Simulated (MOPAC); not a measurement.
# ZnB2H2O (SMILES [BH]1O[BH][Zn]1): MNDO

What is the vertical ionisation energy of ZnB2H2O at MNDO? 

The results are computed with MOPAC 23.2.5.

10 further runs of the same task are left out: 10 set aside as unsound or not needed.

**1. The system as given**

ZnB2H2O has 6 atoms, charge 0, and is taken as a singlet. SMILES: `[BH]1O[BH][Zn]1`. Geometry: optimised at MNDO.

Bond lengths: B1–O2 1.376 Å, O2–B3 1.376 Å, B1–Zn4 2.084 Å, B3–Zn4 2.084 Å, B1–H5 1.172 Å, B3–H6 1.172 Å. Angles: B1–O2–B3 109.1°, O2–B1–Zn4 92.9°, O2–B3–Zn4 93.0°, B1–Zn4–B3 65.0°, O2–B1–H5 117.4°, Zn4–B1–H5 149.6°, O2–B3–H6 117.4°, Zn4–B3–H6 149.6°.

**2. The harmonic vibrations at MNDO**

job.mop reads:

```
MNDO THERMO FORCE SINGLET AUX(PRECISION=6) T=10M THREADS=1
MNDO frequencies
[BH]1O[BH][Zn]1
B     -0.597155 +1     0.478005 +1    -0.830604 +1
O      0.325581 +1     0.626560 +1     0.178876 +1
B      0.533644 +1    -0.593030 +1     0.780407 +1
Zn    -0.818877 +1    -1.563586 +1    -0.473674 +1
H     -0.884319 +1     1.434083 +1    -1.444792 +1
H      1.299620 +1    -0.634145 +1     1.666682 +1
```

Run with:

```bash
$ mopac job.mop
```

job.out:

```text
MOPAC v23.2.5
MNDO CALCULATION RESULTS
[...]
           Empirical Formula: H2 O B2 Zn  =     6 atoms
      MOLECULAR POINT GROUP   :   C2v
[...]
 DIPOLE           X         Y         Z       TOTAL
 POINT-CHG.    -2.131     2.990    -0.001     3.671
 HYBRID        -0.576     0.809    -0.001     0.993
 SUM           -2.707     3.799    -0.002     4.664
          GRADIENT NORM =   0.10085
[...]
          ZERO POINT ENERGY      19.678 KCAL/MOL
[...]
 FREQUENCY           263.11         O 2 -- B 3         +23.3% (102.6%)      0.0%
[...]
 FREQUENCY           367.68         O 2 -- Zn4         +23.2% (155.8%)    100.0%
[...]
 FREQUENCY          1341.82         O 2 -- B 3         +26.3% ( 73.2%)     78.8%
[...]
 FREQUENCY          1469.44         O 2 -- B 3         +21.0% ( 67.7%)     75.4%
[...]
 FREQUENCY          2880.34         B 1 -- H 5         +48.2% ( 70.8%)     99.9%
[...]
 FREQUENCY          2884.38         B 3 -- H 6         +47.9% ( 70.7%)     99.9%
[...]
   TEMP. (K)   PARTITION FUNCTION   H.O.F.    ENTHALPY  HEAT CAPACITY ENTROPY
                                   KCAL/MOL   CAL/MOLE    CAL/K/MOL  CAL/K/MOL
 298.00  VIB.     0.2145D+01                   947.6834     8.1289     4.6968
         ROT.     0.3059D+05                   888.2803     2.9808    23.5053
         INT.     0.6561D+05                  1835.9637    11.1097    28.2021
         TRA.     0.1040D+28                  1480.4672     4.9680    39.8616
         TOT.                       23.206    3316.4309    16.0777    68.0638
 200.00  VIB.     0.1349D+01                   312.7042     4.7323     2.1581
         ROT.     0.1682D+05                   596.1613     2.9808    22.3166
[...]
           FORCE CONSTANT IN CARTESIAN COORDINATES (Millidynes/A)
    ATOM   CHEMICAL       X               Y               Z
   NUMBER   SYMBOL  FORCE CONSTANT  FORCE CONSTANT  FORCE CONSTANT
      1       B        8.051566        5.720978        1.171372
      2       O        8.163467        7.689996        0.492192
      3       B        7.240047        6.532497        1.171372
      4      Zn        1.332626        1.751590        0.198691
      5       H        1.544009        3.557568        0.241465
      6       H        4.400103        0.701474        0.241465
[...]
 * JOB ENDED NORMALLY *
[...]
```

Run time: 0.08 s. Hardware: 1 thread of Arm Neoverse V2, shared host.

**3. The doublet cation: the energy at MNDO**

run.mop reads:

```
MNDO DOUBLET CHARGE=1 DISP 1SCF AUX(PRECISION=9) THREADS=1


B     -0.597155 +1     0.478005 +1    -0.830604 +1
O      0.325581 +1     0.626560 +1     0.178876 +1
B      0.533644 +1    -0.593030 +1     0.780407 +1
Zn    -0.818877 +1    -1.563586 +1    -0.473674 +1
H     -0.884319 +1     1.434083 +1    -1.444792 +1
H      1.299620 +1    -0.634145 +1     1.666682 +1
```

Run with:

```bash
$ mopac run.mop
```

run.out, cut to the lines that bear on the results:

```text
MOPAC v23.2.5
MNDO CALCULATION RESULTS
[...]
           Empirical Formula: H2 O B2 Zn  =     6 atoms
      MOLECULAR POINT GROUP   :   C2v
[...]
     SCF FIELD WAS ACHIEVED
[...]
                              SUM =        221.79650 KCAL/MOL = FINAL HEAT OF FORMATION
          TOTAL ENERGY            =       -510.79650 EV
          ELECTRONIC ENERGY       =      -1181.96069 EV
          CORE-CORE REPULSION     =        671.16419 EV
          COSMO AREA              =         93.29 SQUARE ANGSTROMS
          COSMO VOLUME            =         76.85 CUBIC ANGSTROMS
          IONIZATION POTENTIAL    =         15.980379 EV
          ALPHA SOMO LUMO (EV)    =        -15.980 -6.321
          BETA  SOMO LUMO (EV)    =        -16.679 -8.208
          NO. OF ALPHA ELECTRONS  =          8
          NO. OF BETA  ELECTRONS  =          7
          MOLECULAR WEIGHT        =        105.0152         POINT GROUP:  C2v
[...]
                             CARTESIAN COORDINATES
   1    B       -0.597155000     0.478005000    -0.830604000
   2    O        0.325581000     0.626560000     0.178876000
   3    B        0.533644000    -0.593030000     0.780407000
   4   Zn       -0.818877000    -1.563586000    -0.473674000
   5    H       -0.884319000     1.434083000    -1.444792000
   6    H        1.299620000    -0.634145000     1.666682000
           Empirical Formula: H2 O B2 Zn  =     6 atoms
      MOLECULAR POINT GROUP   :   C2v
[...]
              NET ATOMIC CHARGES AND DIPOLE CONTRIBUTIONS
  ATOM NO.   TYPE          CHARGE      No. of ELECS.   s-Pop       p-Pop
    1          B           0.224661        2.7753     1.34142     1.43392
    2          O          -0.135929        6.1359     1.75516     4.38077
    3          B           0.224645        2.7754     1.34138     1.43397
    4         Zn           0.433219        1.5668     1.06256     0.50422
    5          H           0.126703        0.8733     0.87330
    6          H           0.126701        0.8733     0.87330
 DIPOLE           X         Y         Z       TOTAL
 POINT-CHG.     0.490     0.937     0.279     1.094
 HYBRID        -1.258    -2.404    -0.717     2.807
 SUM           -0.768    -1.467    -0.438     1.713
[...]
                    (S**2)  =    0.971440
[...]
 * JOB ENDED NORMALLY *
[...]
```

It took 0.04 s on 1 thread of Arm Neoverse V2, shared host.

**4. What came out**

Level: MNDO.

| quantity | value |
| --- | --- |
| run 2, MNDO: heat of formation | 23.2 kcal/mol |
| run 2, MNDO: lowest harmonic wavenumber | 263 cm⁻¹ |
| run 2, MNDO: highest harmonic wavenumber | 2884 cm⁻¹ |
| run 2, MNDO: zero-point energy | 82.3 kJ/mol |
| doublet cation: total energy | -18.77143 Eh |
| doublet cation: HOMO energy (over α and β) | -15.98 eV |
| doublet cation: LUMO energy (over α and β) | -8.21 eV |
| doublet cation: heat of formation | 221.8 kcal/mol |
| doublet cation: ⟨S²⟩ | 0.971 |
| vertical ionisation energy (to the doublet cation) | 8.612 eV |

Removing an electron at fixed nuclei costs 8.61 eV (199 kcal/mol). All 12 modes (run 2, MNDO) are real, so the shape is a minimum at this level. ⟨S²⟩ (doublet cation) is 0.97 where a pure doublet has 0.75: the reference is spin-contaminated.
